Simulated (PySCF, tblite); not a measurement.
# C₂H₄O₃S₂: protonation, part 2 of 3

tblite 0.8.0 and PySCF 2.14.0. Atoms count from 0.

### Step 8. Single point (C2H4O3S2): M06-2X/def2-TZVP in dichloromethane

Geometry: GFN2-xTB.

What the job is given:

```
{"job": {"kind": "sp", "xc": "M06-2X", "basis": "def2-TZVP", "grid": 3, "solvent": "dichloromethane"}, "charge": 0, "multiplicity": 1}
C     -1.404037     0.241323    -0.633878
C     -0.648438    -0.343059     0.477713
S     -1.072295    -1.449700     1.546818
S      1.045608     0.328039     0.541087
O      1.003690     1.708821     0.186704
O      1.748426    -0.082320     1.713729
O      1.669038    -0.504017    -0.705255
H     -2.461721    -0.008342    -0.584254
H     -1.251551     1.321201    -0.628132
H     -0.986300    -0.126010    -1.574224
H      2.368428    -1.080594    -0.392235
```

The program printed:

```text
final grid: 147480 points
cycle   1  E = -1100.6426661094  dE = -1.138e-03  |g| = 3.480e-02  |ddm| = 1.874e-01
cycle   2  E = -1100.6424827394  dE =  1.834e-04  |g| = 4.894e-02  |ddm| = 5.017e-02
cycle   3  E = -1100.6429188188  dE = -4.361e-04  |g| = 4.021e-03  |ddm| = 2.877e-02
cycle   4  E = -1100.6429225323  dE = -3.713e-06  |g| = 2.002e-03  |ddm| = 5.396e-03
cycle   5  E = -1100.6429235524  dE = -1.020e-06  |g| = 8.957e-04  |ddm| = 2.882e-03
cycle   6  E = -1100.6429237837  dE = -2.312e-07  |g| = 2.129e-04  |ddm| = 1.028e-03
cycle   7  E = -1100.6429238054  dE = -2.167e-08  |g| = 8.475e-05  |ddm| = 2.871e-04
cycle   8  E = -1100.6429238158  dE = -1.040e-08  |g| = 4.849e-05  |ddm| = 2.574e-04
cycle   9  E = -1100.6429238196  dE = -3.806e-09  |g| = 2.235e-05  |ddm| = 1.843e-04
converged SCF energy = -1100.6429238196
```

Wall time 53 s (1 thread of Intel Xeon at 2.70GHz, shared host); peak memory 0.76 GiB.

### Step 9. Single point (C2H5O3S2+, CC(=S)[S@@](=O)(O)=[OH+]): M06-2X/def2-TZVP in dichloromethane

Geometry: GFN2-xTB.

What the job is given:

```
{"job": {"kind": "sp", "xc": "M06-2X", "basis": "def2-TZVP", "grid": 3, "solvent": "dichloromethane"}, "charge": 1, "multiplicity": 1}
C     -1.447833     0.118620    -0.679173
C     -0.928535    -0.340549     0.582851
S     -1.316181    -1.066504     1.897905
S      1.036528     0.233377     0.502173
O      1.009355     1.792669     0.180511
O      1.886535    -0.043942     1.604728
O      1.625484    -0.397526    -0.837630
H     -2.491857    -0.179597    -0.791557
H     -1.377696     1.207583    -0.748601
H     -0.861791    -0.284129    -1.508743
H      2.523865    -0.747097    -0.809576
H      1.686639     2.348179     0.584647
```

The program printed:

```text
final grid: 157288 points
cycle   1  E = -1101.0066329469  dE = -7.634e-04  |g| = 4.952e-02  |ddm| = 2.000e-01
cycle   2  E = -1101.0058391103  dE =  7.938e-04  |g| = 7.937e-02  |ddm| = 8.199e-02
cycle   3  E = -1101.0071625799  dE = -1.323e-03  |g| = 4.051e-03  |ddm| = 4.758e-02
cycle   4  E = -1101.0071662269  dE = -3.647e-06  |g| = 1.792e-03  |ddm| = 6.166e-03
cycle   5  E = -1101.0071669521  dE = -7.253e-07  |g| = 8.177e-04  |ddm| = 3.057e-03
cycle   6  E = -1101.0071671208  dE = -1.686e-07  |g| = 2.226e-04  |ddm| = 1.094e-03
cycle   7  E = -1101.0071671310  dE = -1.027e-08  |g| = 7.367e-05  |ddm| = 2.431e-04
cycle   8  E = -1101.0071671326  dE = -1.584e-09  |g| = 2.692e-05  |ddm| = 1.054e-04
converged SCF energy = -1101.0071671326
```

Run time: 55 s. Hardware: 1 thread of Intel Xeon at 2.70GHz, shared host; peak memory 0.8 GiB.

### Step 10. Optimising the geometry with GFN2-xTB

This step treats C2H5O3S2+, `CC(=[SH+])S(=O)(=O)O`.

What the job is given:

```
{"job": {"kind": "relax", "xc": "GFN2-xTB", "basis": "xTB"}, "charge": 1, "multiplicity": 1}
C     -1.387800     0.235200    -0.639200
C     -0.659200    -0.334400     0.454700
S     -1.054800    -1.457300     1.550000
S      1.043100     0.342700     0.520500
O      1.000500     1.705000     0.198000
O      1.737400    -0.084000     1.705000
O      1.669500    -0.498200    -0.716300
H     -2.450300     0.000700    -0.579200
H     -1.242500     1.314400    -0.629400
H     -0.995700    -0.128700    -1.568900
H      2.361500    -1.084600    -0.399100
H     -1.531200    -0.984700     2.762800
```

The program printed:

```text
step      E/eV     max force
  0    -678.84503    3.690
  1    -679.17198    2.227
  2    -679.37306    1.573
  3    -679.50821    1.526
  4    -679.65254    1.501
  5    -679.84699    1.387
  6    -679.96196    1.544
  7    -680.17187    1.046
  8    -680.27264    0.969
  9    -680.40779    1.029
 10    -680.49593    0.900
 11    -680.49785    2.032
 12    -680.60857    0.553
 13    -680.64679    0.493
 14    -680.73637    0.685
 15    -680.76557    0.519
 16    -680.78818    0.329
 17    -680.80443    0.355
 18    -680.82200    0.472
 19    -680.84021    0.501
 20    -680.85450    0.300
 21    -680.86342    0.261
 22    -680.87194    0.253
 23    -680.88140    0.412
 24    -680.89266    0.439
 25    -680.90253    0.304
 26    -680.91011    0.242
 27    -680.91727    0.248
 28    -680.92460    0.239
 29    -680.92942    0.212
 30    -680.93284    0.181
 31    -680.93628    0.164
 32    -680.93991    0.178
 33    -680.94238    0.135
 34    -680.94340    0.063
 35    -680.94394    0.053
 36    -680.94468    0.078
 37    -680.94577    0.109
 38    -680.94688    0.096
 39    -680.94762    0.065
 40    -680.94814    0.067
 41    -680.94867    0.072
 42    -680.94924    0.060
 43    -680.94967    0.046
 44    -680.94999    0.052
 45    -680.95031    0.047
 46    -680.95075    0.061
 47    -680.95116    0.053
 48    -680.95139    0.035
 49    -680.95150    0.032
 50    -680.95160    0.034
 51    -680.95178    0.048
 52    -680.95200    0.050
 53    -680.95219    0.035
 54    -680.95231    0.027
 55    -680.95243    0.034
 56    -680.95262    0.058
 57    -680.95291    0.068
 58    -680.95328    0.073
 59    -680.95363    0.073
 60    -680.95405    0.063
 61    -680.95442    0.081
 62    -680.95507    0.077
 63    -680.95539    0.073
 64    -680.95563    0.046
 65    -680.95566    0.143
 66    -680.95591    0.048
 67    -680.95607    0.029
 68    -680.95633    0.024
 69    -680.95643    0.040
 70    -680.95658    0.046
 71    -680.95695    0.051
 72    -680.95728    0.042
 73    -680.95736    0.118
 74    -680.95759    0.055
 75    -680.95771    0.050
 76    -680.95824    0.123
 77    -680.95844    0.033
 78    -680.95859    0.023
 79    -680.95880    0.062
 80    -680.95887    0.021
 81    -680.95892    0.014
 82    -680.95895    0.006
```

Relaxation path: (not every step is listed)

```csv
step,energy from step 0 (eV),largest force (eV/Å)
0,0.0000,3.6900
1,-0.3270,2.2271
2,-0.5280,1.5731
3,-0.6632,1.5257
4,-0.8075,1.5013
5,-1.0020,1.3870
6,-1.1169,1.5440
7,-1.3268,1.0462
8,-1.4276,0.9688
14,-1.8913,0.6853
20,-2.0095,0.2996
26,-2.0651,0.2415
32,-2.0949,0.1784
38,-2.1019,0.0964
44,-2.1050,0.0519
50,-2.1066,0.0340
56,-2.1076,0.0580
62,-2.1100,0.0769
68,-2.1113,0.0238
74,-2.1126,0.0549
77,-2.1134,0.0329
78,-2.1136,0.0235
79,-2.1138,0.0616
80,-2.1138,0.0208
81,-2.1139,0.0140
82,-2.1139,0.0062
```

Distances of close pairs at the start and the end, largest changes first:

```csv
bond,before (Å),after (Å),change (Å)
S3–O6,1.621,1.575,-0.046
C0–H9,1.073,1.097,+0.025
C1–S2,1.618,1.635,+0.017
S2–H11,1.386,1.374,-0.012
C1–S3,1.833,1.845,+0.012
S3–O5,1.438,1.427,-0.011
C0–C1,1.432,1.443,+0.010
S3–O4,1.401,1.411,+0.010
```

The next job starts from the end point, and lists it.

### Step 11. Vibrational analysis with GFN2-xTB

What the job is given:

```
{"job": {"kind": "ir", "xc": "GFN2-xTB", "basis": "xTB"}, "charge": 1, "multiplicity": 1}
C     -1.455380     0.228916    -0.743707
C     -0.818060    -0.232077     0.466007
S     -1.460862    -1.113594     1.683403
S      0.950479     0.229024     0.717783
O      1.158247     1.556194     0.286894
O      1.231233    -0.177412     2.056548
O      1.516860    -0.816337    -0.315872
H     -2.521939     0.012577    -0.792306
H     -1.268981     1.304565    -0.855661
H     -0.955011    -0.213835    -1.614251
H      2.411841    -0.674948    -0.643403
H     -0.297917    -1.077054     2.413527
```

The program printed:

```text
mode    cm-1     km/mol
  1      49.4      3.33
  2     103.3     76.35
  3     131.7     23.54
  4     153.1     20.31
  5     185.9      5.00
  6     261.4     29.87
  7     313.5     18.47
  8     390.4     36.54
  9     433.8     61.55
 10     452.2    105.94
 11     472.8     66.42
 12     577.6    185.25
 13     613.3     28.20
 14     777.1    274.94
 15     824.4    133.88
 16     865.9    187.55
 17     881.6     27.33
 18     917.8      8.13
 19    1108.6     68.81
 20    1137.1    237.91
 21    1259.6    162.73
 22    1315.7     65.15
 23    1327.9    469.32
 24    1337.7    113.00
 25    1411.1     46.67
 26    2063.3     93.67
 27    2907.7     35.82
 28    2950.7     79.98
 29    3028.9     11.66
 30    3510.3    158.21
ZPE 189.990  H(298)-E 216.153  G(298)-E 101.394 kJ/mol  S 384.90 J/(mol K)
```

Which atoms move in the most intense modes:

```csv
cm⁻¹,km/mol,atoms
578,185.2,"S3 36 %, C0 16 %, C1 12 %, S2 11 %"
777,274.9,"O6 59 %, S3 29 %"
824,133.9,"H10 40 %, H11 30 %"
866,187.6,"H10 30 %, C1 13 %"
1137,237.9,"O5 39 %, S3 22 %, O4 20 %"
1260,162.7,"C1 50 %, C0 16 %, H8 11 %"
1328,469.3,"S3 38 %, O4 34 %, O5 15 %"
3510,158.2,H10 94 %
```

### Step 12. Single point (C₂H₅O₃S₂+, CC(=[SH+])S(=O)(=O)O): M06-2X/def2-TZVP

Geometry: GFN2-xTB.

The job, as its differences from that of step 11:

```diff
@@ -1,2 +1,2 @@
-{"job": {"kind": "ir", "xc": "GFN2-xTB", "basis": "xTB"}, "charge": 1, "multiplicity": 1}
+{"job": {"kind": "sp", "xc": "M06-2X", "basis": "def2-TZVP", "grid": 3}, "charge": 1, "multiplicity": 1}
 C     -1.455380     0.228916    -0.743707
```

The program printed:

```text
coarse grid: 50896 points
cycle   1  E = -1100.6382392783  dE =  2.513e+00  |g| = 1.197e+00  |ddm| = 3.090e+00
cycle   2  E = -1100.2414532679  dE =  3.968e-01  |g| = 1.952e+00  |ddm| = 1.926e+00
cycle   3  E = -1100.9169387939  dE = -6.755e-01  |g| = 1.800e-01  |ddm| = 1.183e+00
cycle   4  E = -1100.9217865084  dE = -4.848e-03  |g| = 1.001e-01  |ddm| = 1.847e-01
cycle   5  E = -1100.9238378230  dE = -2.051e-03  |g| = 1.115e-02  |ddm| = 6.413e-02
cycle   6  E = -1100.9238652180  dE = -2.739e-05  |g| = 4.399e-03  |ddm| = 1.151e-02
cycle   7  E = -1100.9238689282  dE = -3.710e-06  |g| = 2.165e-03  |ddm| = 4.056e-03
final grid: 157288 points
cycle   8  E = -1100.9240541874  dE = -9.462e-06  |g| = 3.187e-03  |ddm| = 1.644e-02
cycle   9  E = -1100.9240526145  dE =  1.573e-06  |g| = 4.398e-03  |ddm| = 4.429e-03
cycle  10  E = -1100.9240559694  dE = -3.355e-06  |g| = 4.208e-04  |ddm| = 2.588e-03
cycle  11  E = -1100.9240560001  dE = -3.068e-08  |g| = 1.514e-04  |ddm| = 3.629e-04
cycle  12  E = -1100.9240560046  dE = -4.520e-09  |g| = 8.063e-05  |ddm| = 1.537e-04
converged SCF energy = -1100.9240560046
```

It took 62 s on 1 thread of Intel Xeon at 2.70GHz, shared host; peak memory 0.78 GiB.

### Step 13. Single point (C₂H₅O₃S₂+, CC(=[SH+])S(=O)(=O)O): M06-2X/def2-TZVP in dichloromethane

Geometry: GFN2-xTB.

The job, as its differences from that of step 12:

```diff
@@ -1,2 +1,2 @@
-{"job": {"kind": "sp", "xc": "M06-2X", "basis": "def2-TZVP", "grid": 3}, "charge": 1, "multiplicity": 1}
+{"job": {"kind": "sp", "xc": "M06-2X", "basis": "def2-TZVP", "grid": 3, "solvent": "dichloromethane"}, "charge": 1, "multiplicity": 1}
 C     -1.455380     0.228916    -0.743707
```

The program printed:

```text
final grid: 157288 points
cycle   1  E = -1101.0153865553  dE = -1.340e-03  |g| = 4.638e-02  |ddm| = 2.340e-01
cycle   2  E = -1101.0150926292  dE =  2.939e-04  |g| = 6.446e-02  |ddm| = 6.280e-02
cycle   3  E = -1101.0158066518  dE = -7.140e-04  |g| = 4.516e-03  |ddm| = 3.598e-02
cycle   4  E = -1101.0158113312  dE = -4.679e-06  |g| = 2.441e-03  |ddm| = 6.105e-03
cycle   5  E = -1101.0158127657  dE = -1.435e-06  |g| = 7.894e-04  |ddm| = 3.108e-03
cycle   6  E = -1101.0158129537  dE = -1.880e-07  |g| = 2.743e-04  |ddm| = 9.613e-04
cycle   7  E = -1101.0158129736  dE = -1.988e-08  |g| = 7.704e-05  |ddm| = 2.637e-04
cycle   8  E = -1101.0158129756  dE = -2.019e-09  |g| = 3.648e-05  |ddm| = 9.959e-05
converged SCF energy = -1101.0158129756
```

Wall time 62 s (1 thread of Intel Xeon at 2.70GHz, shared host); peak memory 0.8 GiB.

### Step 14. Protonation: M06-2X/def2-TZVP

This step combines the energies above: geometries from GFN2-xTB, zero-point and thermal terms from GFN2-xTB.

What the job is given:

```
{"job": {"kind": "pa", "level": {"xc": "M06-2X", "basis": "def2-TZVP", "grid": 3, "solvents": ["dichloromethane"]}}, "charge": 0, "multiplicity": 1}
C     -1.404037     0.241323    -0.633878
C     -0.648438    -0.343059     0.477713
S     -1.072295    -1.449700     1.546818
S      1.045608     0.328039     0.541087
O      1.003690     1.708821     0.186704
O      1.748426    -0.082320     1.713729
O      1.669038    -0.504017    -0.705255
H     -2.461721    -0.008342    -0.584254
H     -1.251551     1.321201    -0.628132
H     -0.986300    -0.126010    -1.574224
H      2.368428    -1.080594    -0.392235
```

Output (the driver's rows laid out field by field):

```text
protonation site by site, M06-2X/def2-TZVP // GFN2-xTB

row 1
  formula                 C2H5O3S2
  charge                  1
  multiplicity            1
  smiles                  CC(=S)[S@@](=O)(O)=[OH+]
  kept                    yes
  pieces                  1
  point_group             C1
  atom                    4
  element                 O
  electronic              765.82
  enthalpy                749.0
  free_energy             724.7
  solution                dichloromethane 915.2
  share_gas               0.2233
  share_solution          dichloromethane 0.0005878

row 2
  formula                 C2H5O3S2
  charge                  1
  multiplicity            1
  smiles                  CC(=[SH+])S(=O)(=O)O
  kept                    yes
  pieces                  1
  point_group             C1
  atom                    2
  element                 S
  electronic              773.17
  enthalpy                759.68
  free_energy             727.79
  solution                dichloromethane 933.64
  share_gas               0.7767
  share_solution          dichloromethane 0.9994
```

Run time: 6 min. Hardware: 1 thread of Intel Xeon at 2.70GHz, shared host; peak memory 0.8 GiB.

Energy given off on adding a proton (kJ/mol, gas phase, 298 K for the thermal columns):

```csv
site,product,electronic,enthalpy,free energy
O4,CC(=S)[S@@](=O)(O)=[OH+],765.8,749.0,724.7
S2,CC(=[SH+])S(=O)(=O)O,773.2,759.7,727.8
```

Free energies in a continuum (kJ/mol, same sign; the bare proton is left unsolvated, so these are no solution acidities or basicities): dichloromethane: O4 915.2, S2 933.6.

### Step 15. Single point (C₂H₄O₃S₂): M06-2X/6-31G*

Geometry: GFN2-xTB.

The job, as its differences from that of step 14:

```diff
@@ -1,2 +1,2 @@
-{"job": {"kind": "pa", "level": {"xc": "M06-2X", "basis": "def2-TZVP", "grid": 3, "solvents": ["dichloromethane"]}}, "charge": 0, "multiplicity": 1}
+{"job": {"kind": "sp", "xc": "M06-2X", "basis": "6-31G*", "grid": 3}, "charge": 0, "multiplicity": 1}
 C     -1.404037     0.241323    -0.633878
```

The program printed:

```text
coarse grid: 48424 points
cycle   1  E = -1100.0742524957  dE =  2.123e+00  |g| = 1.174e+00  |ddm| = 3.688e+00
cycle   2  E = -1099.6516445714  dE =  4.226e-01  |g| = 1.901e+00  |ddm| = 2.546e+00
cycle   3  E = -1100.3554619715  dE = -7.038e-01  |g| = 1.927e-01  |ddm| = 1.681e+00
cycle   4  E = -1100.3625083047  dE = -7.046e-03  |g| = 9.337e-02  |ddm| = 2.491e-01
cycle   5  E = -1100.3645975440  dE = -2.089e-03  |g| = 1.446e-02  |ddm| = 1.108e-01
cycle   6  E = -1100.3646414201  dE = -4.388e-05  |g| = 8.741e-03  |ddm| = 2.071e-02
cycle   7  E = -1100.3646579895  dE = -1.657e-05  |g| = 2.023e-03  |ddm| = 9.473e-03
cycle   8  E = -1100.3646595531  dE = -1.564e-06  |g| = 6.274e-04  |ddm| = 4.901e-03
final grid: 147480 points
cycle   9  E = -1100.3652886992  dE = -5.436e-06  |g| = 1.452e-03  |ddm| = 9.504e-03
cycle  10  E = -1100.3652883531  dE =  3.460e-07  |g| = 2.102e-03  |ddm| = 3.559e-03
cycle  11  E = -1100.3652893564  dE = -1.003e-06  |g| = 2.470e-04  |ddm| = 2.130e-03
cycle  12  E = -1100.3652893756  dE = -1.924e-08  |g| = 1.421e-04  |ddm| = 4.212e-04
cycle  13  E = -1100.3652893824  dE = -6.835e-09  |g| = 5.344e-05  |ddm| = 2.294e-04
converged SCF energy = -1100.3652893824
```

Run time: 16 s. Hardware: 1 thread of Intel Xeon at 2.70GHz, shared host.

(Part 2 of 3 ends here.)
